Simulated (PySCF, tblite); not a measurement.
# C4H10BP: geometry, infrared bands and NMR shifts

Aim: predict the infrared bands and NMR shifts of C4H10BP (`CC#C[B@@H-](C)[PH3+]`).

Programs: tblite 0.8.0 and PySCF 2.14.0, with density-fitted response routines of our own. Each step states its level of theory. These are calculated values for one molecule in the gas phase, unless marked as measured. Atoms are numbered from 0 throughout.

## Step 1: Starting geometry

16 atoms, charge 0, multiplicity 1; geometry from: force field or distance geometry start.

Bonds of the start (Å): C0–C1 1.49, C1–C2 1.20, C2–B3 1.56, B3–C4 1.56, B3–P5 1.90, C0–H6 1.11, C0–H7 1.10, C0–H8 1.12, B3–H9 1.20, C4–H10 1.11, C4–H11 1.11, C4–H12 1.12, P5–H13 1.43, P5–H14 1.38, P5–H15 1.42.

## Step 2: Relaxing the molecule with GFN2-xTB

The job: settings as JSON, then the geometry in Å.

```
{"job": {"kind": "relax", "xc": "GFN2-xTB", "basis": "xTB"}, "charge": 0, "multiplicity": 1}
C      3.177100     0.448600    -0.208100
C      1.686700     0.429800    -0.093900
C      0.498800     0.389600     0.037200
B     -1.049200     0.354200     0.192800
C     -1.694400     0.331300    -1.225700
P     -1.508800    -1.142000     1.271600
H      3.569100    -0.556300    -0.469900
H      3.376700     1.211500    -0.979500
H      3.661600     0.742600     0.759400
H     -1.418300     1.334600     0.770100
H     -1.563100    -0.627400    -1.771600
H     -2.788600     0.497600    -1.124200
H     -1.306700     1.209100    -1.806800
H     -0.593800    -2.183200     0.910700
H     -2.798800    -1.602500     1.093900
H     -1.255800    -0.828600     2.632500
```

The run is started by

```sh
OMP_NUM_THREADS=1 python probes_run.py task.json out
```

One launch serves the whole session: the jobs run in the order shown.

**Question.** This job is followed by: GFN2-xTB harmonic vibrations, gas phase; GIAO PBE0/pcSseg-1 NMR shielding, non-relativistic, gas phase. Predict these results of the whole session: strongest single infrared mode (GFN2-xTB); zero-point energy (GFN2-xTB); ¹³C shifts against TMS (PBE0/pcSseg-1); ¹H shifts against TMS (PBE0/pcSseg-1, means over atoms taken as alike); ¹¹B shifts against BF3·OEt2 (PBE0/pcSseg-1); ³¹P shifts against H3PO4 (PBE0/pcSseg-1).

As calculated:

```
                                                              quantity                       value
                             strongest single infrared mode (GFN2-xTB)       2273 cm⁻¹, 346 km/mol
                                          zero-point energy (GFN2-xTB)               76.5 kcal/mol
                                ¹³C shifts against TMS (PBE0/pcSseg-1)   104.9, 96.9, 6.3, 2.7 ppm
¹H shifts against TMS (PBE0/pcSseg-1, means over atoms taken as alike)  3.53, 2.44, 2.00, 0.08 ppm
                           ¹¹B shifts against BF3·OEt2 (PBE0/pcSseg-1)                   -36.5 ppm
                              ³¹P shifts against H3PO4 (PBE0/pcSseg-1)                  -174.9 ppm
```

**Reading.** Relaxing lowered the energy by 0.729 eV in 107 steps; the close pair that moved most is B3–C4, from 1.559 to 1.627 Å. No mode is imaginary among the 42: a minimum at this level. The strongest single mode, at 2273 cm⁻¹, moves mainly H14. Unscaled tight-binding wavenumbers are off by several per cent, some by more. Its intensities can rank the bands wrongly. At PBE0/pcSseg-1: The widest tensor belongs to C2: span 283 ppm, with a paramagnetic part of -171 ppm.

Wall-clock with 16 atoms in the input: PBE0/pcSseg-1 NMR shielding in PySCF, 18 s, on one thread of Arm Neoverse V1. Time covers all that its run computed. The hosts were shared with other jobs, which can slow a run.
